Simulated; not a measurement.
**SiSnBH₅S: geometry optimisation**

The task: find the minimum of SiSnBH₅S nearest to the start.

Program: an electronic-structure code. Level of theory: RKS r2SCAN0-D4/def2-SVP. These are calculated values, not measurements.

**1. Starting geometry**

SMILES `[BH]1S[SiH2][SnH2]1`, 9 atoms, charge 0, spin multiplicity 1.

Atoms are counted from 1 here; the program's logs count them from 0.

Bond lengths: B1–S2 1.788 Å, B1–Sn4 2.279 Å, B1–H5 1.213 Å, S2–Si3 2.239 Å, Si3–Sn4 2.605 Å, Si3–H6 1.510 Å, Si3–H7 1.510 Å, Sn4–H8 1.730 Å, Sn4–H9 1.730 Å. Angles: S2–B1–Sn4 106.6°, S2–B1–H5 119.8°, Sn4–B1–H5 133.7°, B1–S2–Si3 94.3°, S2–Si3–Sn4 84.6°, S2–Si3–H6 108.1°, S2–Si3–H7 108.7°, Sn4–Si3–H6 121.7°, Sn4–Si3–H7 122.6°, H6–Si3–H7 106.9°, B1–Sn4–Si3 74.5°, B1–Sn4–H8 119.5°, B1–Sn4–H9 121.4°, Si3–Sn4–H8 114.6°, Si3–Sn4–H9 115.6°, H8–Sn4–H9 107.9°.

Geometry (Å):

```
B    -1.0235    0.1169   -1.3494
S     0.5597    0.8541   -1.7306
Si    1.4244    0.4480    0.2943
Sn   -0.8776   -0.6671    0.7852
H    -1.9024    0.1114   -2.1852
H     1.8141    1.7704    0.9105
H     2.6952   -0.3497    0.1258
H    -0.8077   -2.3734    1.0626
H    -1.7935    0.0430    2.0697
```

**2. Relaxation**

Contents of input.yaml:

```yaml
crystal:
  periodic: [false, false, false]
  atoms:
    - { symbol: B, position_ang: [-1.023504, 0.116942, -1.349399] }
    - { symbol: S, position_ang: [0.559656, 0.854149, -1.730593] }
    - { symbol: Si, position_ang: [1.42442, 0.448031, 0.294333] }
    - { symbol: Sn, position_ang: [-0.87764, -0.667085, 0.785174] }
    - { symbol: H, position_ang: [-1.902438, 0.111414, -2.185246] }
    - { symbol: H, position_ang: [1.814139, 1.770359, 0.91051] }
    - { symbol: H, position_ang: [2.695228, -0.34972, 0.125817] }
    - { symbol: H, position_ang: [-0.807742, -2.373429, 1.062614] }
    - { symbol: H, position_ang: [-1.793518, 0.04304, 2.06969] }
basis:
  gaussian: { orbitals: def2-SVP }
hamiltonian:
  xc: { name: r2SCAN0 }
  dispersion: d4
output:
  forces: true
relax:
  f_tol: 0.003
  max_steps: 120
```

Launch:

```
> dft run input.yaml --threads 1 --pin off --max-ram 2560MiB --backend cpu --events-out ev --progress --plain --runs-dir out
```

Standard output:

```text
Warning: RAYON_NUM_THREADS=1 ignored (pool sized by the plan → 1); use --threads N
The last accepted step is kept in <dir> (removed where the run ends without a failure and the disk answers)
Engine: dft, aarch64-unknown-linux-gnu
Functional definition: r2SCAN0
  parameter a = 0.25
  parameter k0 = 0.174
  parameter k1 = 0.065
  parameter a1 = 4.9479
  exchange = (1 - a)*r2scan_x(k0 = k0, k1 = k1, a1 = a1) + a*exact_x
  correlation = r2scan_c
1158 factors; integrals over basis functions are off by at most 3.3e-4 eV
mean field evaluation 1: about -25294.3780 eV, gradient 1.6e1 eV
mean field evaluation 2: about -25294.2273 eV, gradient 1.7e1 eV
mean field evaluation 4: about -25295.2389 eV, gradient 9.7e-1 eV
mean field evaluation 8: about -25295.2633 eV, gradient 2.7e-2 eV
mean field -25295.26334949 eV, -929.5837823484 hartree, gradient 4.4e-5 eV, S^2 0.000000; 0 other end points of the search recorded, 0 dependent functions left out
the calculation of the forces begins
reference -25295.26335896 eV, -929.5837826965 hartree; 31, 31 occupied and 70, 70 virtual orbitals, 1158 factors
relax step   1: F+E_penalty+E_count = -25295.33843838 eV  Δ(F+E_penalty+E_count) = +0.000e0 eV  max|allowed force component| = 3.294e-1 eV/Å  Δτ_max = 0.0000 Å  (25 SCF iters, accepted)
these checks for a lower state are left out or cut short: starts, cluster_reference, orbital_swaps, neighbouring_geometries, increment
1158 factors; integrals over basis functions are off by at most 3.4e-4 eV
mean field evaluation 16: about -25295.2451 eV, gradient 3.7e0 eV
mean field -25295.28161562 eV, -929.5844536164 hartree, gradient 2.4e-5 eV, S^2 0.000000; 0 other end points of the search recorded, 0 dependent functions left out
the calculation of the forces begins
reference -25295.28162507 eV, -929.5844539635 hartree; 31, 31 occupied and 70, 70 virtual orbitals, 1158 factors
relax step   2: F+E_penalty+E_count = -25295.35717129 eV  Δ(F+E_penalty+E_count) = -1.873e-2 eV  max|allowed force component| = 2.270e-1 eV/Å  Δτ_max = 0.0632 Å  (30 SCF iters, accepted)
these checks for a lower state are left out or cut short: starts, cluster_reference, orbital_swaps, neighbouring_geometries, increment
1158 factors; integrals over basis functions are off by at most 3.4e-4 eV
mean field -25295.28963014 eV, -929.5847481445 hartree, gradient 2.4e-5 eV, S^2 0.000000; 0 other end points of the search recorded, 0 dependent functions left out
the calculation of the forces begins
reference -25295.28963957 eV, -929.5847484910 hartree; 31, 31 occupied and 70, 70 virtual orbitals, 1158 factors
relax step   3: F+E_penalty+E_count = -25295.36506171 eV  Δ(F+E_penalty+E_count) = -7.890e-3 eV  max|allowed force component| = 1.393e-1 eV/Å  Δτ_max = 0.0276 Å  (30 SCF iters, accepted)
these checks for a lower state are left out or cut short: starts, cluster_reference, orbital_swaps, neighbouring_geometries, increment
1158 factors; integrals over basis functions are off by at most 3.4e-4 eV
mean field evaluation 32: about -25295.2916 eV, gradient 1.3e-1 eV
mean field -25295.29167711 eV, -929.5848233693 hartree, gradient 2.4e-5 eV, S^2 0.000000; 0 other end points of the search recorded, 0 dependent functions left out
the calculation of the forces begins
reference -25295.29168655 eV, -929.5848237162 hartree; 31, 31 occupied and 70, 70 virtual orbitals, 1158 factors
relax step   4: F+E_penalty+E_count = -25295.36707903 eV  Δ(F+E_penalty+E_count) = -2.017e-3 eV  max|allowed force component| = 2.739e-2 eV/Å  Δτ_max = 0.0160 Å  (29 SCF iters, accepted)
these checks for a lower state are left out or cut short: starts, cluster_reference, orbital_swaps, neighbouring_geometries, increment
1158 factors; integrals over basis functions are off by at most 3.4e-4 eV
mean field -25295.29184748 eV, -929.5848296301 hartree, gradient 9.2e-6 eV, S^2 0.000000; 0 other end points of the search recorded, 0 dependent functions left out
the calculation of the forces begins
reference -25295.29185691 eV, -929.5848299770 hartree; 31, 31 occupied and 70, 70 virtual orbitals, 1158 factors
relax step   5: F+E_penalty+E_count = -25295.36725841 eV  Δ(F+E_penalty+E_count) = -1.794e-4 eV  max|allowed force component| = 1.719e-2 eV/Å  Δτ_max = 0.0034 Å  (24 SCF iters, accepted)
these checks for a lower state are left out or cut short: starts, cluster_reference, orbital_swaps, neighbouring_geometries, increment
1158 factors; integrals over basis functions are off by at most 3.4e-4 eV
mean field -25295.29189090 eV, -929.5848312259 hartree, gradient 7.3e-6 eV, S^2 0.000000; 0 other end points of the search recorded, 0 dependent functions left out
the calculation of the forces begins
reference -25295.29190034 eV, -929.5848315727 hartree; 31, 31 occupied and 70, 70 virtual orbitals, 1158 factors
relax step   6: F+E_penalty+E_count = -25295.36730087 eV  Δ(F+E_penalty+E_count) = -4.246e-5 eV  max|allowed force component| = 9.577e-3 eV/Å  Δτ_max = 0.0019 Å  (24 SCF iters, accepted)
these checks for a lower state are left out or cut short: starts, cluster_reference, orbital_swaps, neighbouring_geometries, increment
1158 factors; integrals over basis functions are off by at most 3.4e-4 eV
mean field -25295.29194237 eV, -929.5848331173 hartree, gradient 1.0e-5 eV, S^2 0.000000; 0 other end points of the search recorded, 0 dependent functions left out
the calculation of the forces begins
reference -25295.29195180 eV, -929.5848334641 hartree; 31, 31 occupied and 70, 70 virtual orbitals, 1158 factors
relax step   7: F+E_penalty+E_count = -25295.36735007 eV  Δ(F+E_penalty+E_count) = -4.920e-5 eV  max|allowed force component| = 5.824e-3 eV/Å  Δτ_max = 0.0045 Å  (24 SCF iters, accepted)
these checks for a lower state are left out or cut short: starts, cluster_reference, orbital_swaps, neighbouring_geometries, increment
1158 factors; integrals over basis functions are off by at most 3.4e-4 eV
mean field -25295.29205702 eV, -929.5848373308 hartree, gradient 2.6e-5 eV, S^2 0.000000; 0 other end points of the search recorded, 0 dependent functions left out
the calculation of the forces begins
reference -25295.29206646 eV, -929.5848376776 hartree; 31, 31 occupied and 70, 70 virtual orbitals, 1158 factors
relax step   8: F+E_penalty+E_count = -25295.36746445 eV  Δ(F+E_penalty+E_count) = -1.144e-4 eV  max|allowed force component| = 1.759e-3 eV/Å  Δτ_max = 0.0149 Å  (24 SCF iters, accepted)
these checks for a lower state are left out or cut short: starts, cluster_reference, orbital_swaps, neighbouring_geometries, increment
1158 factors; integrals over basis functions are off by at most 3.4e-4 eV
mean field evaluation 64: about -25295.2921 eV, gradient 1.4e-3 eV
mean field -25295.29208039 eV, -929.5848381897 hartree, gradient 1.6e-5 eV, S^2 0.000000; 0 other end points of the search recorded, 0 dependent functions left out
the calculation of the forces begins
reference -25295.29208983 eV, -929.5848385365 hartree; 31, 31 occupied and 70, 70 virtual orbitals, 1158 factors
relax step   9: F+E_penalty+E_count = -25295.36748640 eV  Δ(F+E_penalty+E_count) = -2.196e-5 eV  max|allowed force component| = 3.404e-3 eV/Å  Δτ_max = 0.0114 Å  (23 SCF iters, accepted)
these checks for a lower state are left out or cut short: starts, cluster_reference, orbital_swaps, neighbouring_geometries, increment
1158 factors; integrals over basis functions are off by at most 3.4e-4 eV
mean field -25295.29206908 eV, -929.5848377739 hartree, gradient 9.8e-6 eV, S^2 0.000000; 0 other end points of the search recorded, 0 dependent functions left out
the calculation of the forces begins
reference -25295.29207852 eV, -929.5848381208 hartree; 31, 31 occupied and 70, 70 virtual orbitals, 1158 factors
relax step  10: F+E_penalty+E_count = -25295.36747572 eV  Δ(F+E_penalty+E_count) = +1.069e-5 eV  max|allowed force component| = 8.044e-3 eV/Å  Δτ_max = 0.0027 Å  (23 SCF iters, rejected (line search))
these checks for a lower state are left out or cut short: starts, cluster_reference, orbital_swaps, neighbouring_geometries, increment
1158 factors; integrals over basis functions are off by at most 3.4e-4 eV
mean field -25295.29207894 eV, -929.5848381362 hartree, gradient 4.8e-5 eV, S^2 0.000000; 0 other end points of the search recorded, 0 dependent functions left out
the calculation of the forces begins
reference -25295.29208838 eV, -929.5848384831 hartree; 31, 31 occupied and 70, 70 virtual orbitals, 1158 factors
relax step  11: F+E_penalty+E_count = -25295.36748395 eV  Δ(F+E_penalty+E_count) = +2.454e-6 eV  max|allowed force component| = 1.068e-2 eV/Å  Δτ_max = 0.0013 Å  (20 SCF iters, rejected (line search))
these checks for a lower state are left out or cut short: starts, cluster_reference, orbital_swaps, neighbouring_geometries, increment
1158 factors; integrals over basis functions are off by at most 3.4e-4 eV
mean field -25295.29208227 eV, -929.5848382585 hartree, gradient 1.9e-5 eV, S^2 0.000000; 0 other end points of the search recorded, 0 dependent functions left out
the calculation of the forces begins
reference -25295.29209170 eV, -929.5848386053 hartree; 31, 31 occupied and 70, 70 virtual orbitals, 1158 factors
relax step  12: F+E_penalty+E_count = -25295.36748914 eV  Δ(F+E_penalty+E_count) = -2.736e-6 eV  max|allowed force component| = 6.251e-4 eV/Å  Δτ_max = 0.0006 Å  (20 SCF iters, accepted)
1158 factors; integrals over basis functions are off by at most 3.4e-4 eV
mean field evaluation 96: about -25295.2921 eV, gradient 3.9e-5 eV
mean field -25295.29208227 eV, -929.5848382585 hartree, gradient 1.9e-5 eV, S^2 0.000000; 1 other end points of the search recorded, 0 dependent functions left out
the calculation of the forces begins
reference -25295.29209170 eV, -929.5848386053 hartree; 31, 31 occupied and 70, 70 virtual orbitals, 1158 factors
Total energy: -25295.36749858 eV, -929.5876097568 hartree
Atom 0 at    -1.018407     0.105688    -1.337431 Å, force    -0.000345     0.000239     0.000059 eV/Å
Atom 1 at     0.542858     0.884526    -1.703405 Å, force    -0.000197    -0.000165     0.000353 eV/Å
Atom 2 at     1.413785     0.452013     0.282606 Å, force     0.000625    -0.000184     0.000455 eV/Å
Atom 3 at    -0.850400    -0.665366     0.784840 Å, force    -0.000026     0.000201    -0.000424 eV/Å
Atom 4 at    -1.879376     0.086646    -2.173104 Å, force    -0.000010    -0.000174     0.000108 eV/Å
Atom 5 at     1.805085     1.734183     0.931493 Å, force    -0.000104    -0.000003    -0.000321 eV/Å
Atom 6 at     2.652449    -0.355484     0.104428 Å, force     0.000187     0.000070    -0.000018 eV/Å
Atom 7 at    -0.801623    -2.345209     1.072076 Å, force    -0.000000     0.000123    -0.000047 eV/Å
Atom 8 at    -1.775769     0.056704     2.021397 Å, force    -0.000130    -0.000107    -0.000164 eV/Å
Dipole moment:    -0.007289    -0.093935     0.229838 e Å
```

Wall time 2.1 min (1 thread of Arm Neoverse V2, shared host); peak memory 0.26 GiB.

Step by step:

| step | energy from step 1 (eV) | largest force component (eV/Å) |
| --- | --- | --- |
| 1 | 0.0000 | 0.3294 |
| 2 | -0.0187 | 0.2270 |
| 3 | -0.0266 | 0.1393 |
| 4 | -0.0286 | 0.0274 |
| 5 | -0.0288 | 0.0172 |
| 6 | -0.0289 | 0.0096 |
| 7 | -0.0289 | 0.0058 |
| 8 | -0.0290 | 0.0018 |
| 9 | -0.0290 | 0.0034 |
| 10 | -0.0290 | 0.0080 |
| 11 | -0.0290 | 0.0107 |
| 12 | -0.0291 | 0.0006 |

Bonds that changed most:

| bond | before (Å) | after (Å) | change (Å) |
| --- | --- | --- | --- |
| Si3–Sn4 | 2.605 | 2.574 | -0.030 |
| S2–Si3 | 2.239 | 2.211 | -0.028 |
| Sn4–H8 | 1.730 | 1.705 | -0.025 |
| Sn4–H9 | 1.730 | 1.705 | -0.025 |
| Si3–H6 | 1.510 | 1.489 | -0.021 |
| Si3–H7 | 1.510 | 1.489 | -0.021 |
| B1–Sn4 | 2.279 | 2.264 | -0.014 |
| B1–H5 | 1.213 | 1.200 | -0.013 |

**3. Results**

| quantity | value |
| --- | --- |
| energy gained | 0.0291 eV |
| root mean square move | 0.037 Å |
| dipole moment | 1.19 D |

**Reading.** Bond lengths: B1–S2 1.783 Å, B1–Sn4 2.264 Å, B1–H5 1.200 Å, S2–Si3 2.211 Å, Si3–Sn4 2.574 Å, Si3–H6 1.489 Å, Si3–H7 1.489 Å, Sn4–H8 1.705 Å, Sn4–H9 1.705 Å. Angles: S2–B1–Sn4 106.0°, S2–B1–H5 119.5°, Sn4–B1–H5 134.5°, B1–S2–Si3 94.3°, S2–Si3–Sn4 85.0°, S2–Si3–H6 109.1°, S2–Si3–H7 109.0°, Sn4–Si3–H6 121.3°, Sn4–Si3–H7 121.3°, H6–Si3–H7 107.5°, B1–Sn4–Si3 74.6°, B1–Sn4–H8 119.7°, B1–Sn4–H9 119.7°, Si3–Sn4–H8 115.8°, Si3–Sn4–H9 115.8°, H8–Sn4–H9 108.1°. No frequencies were computed here.
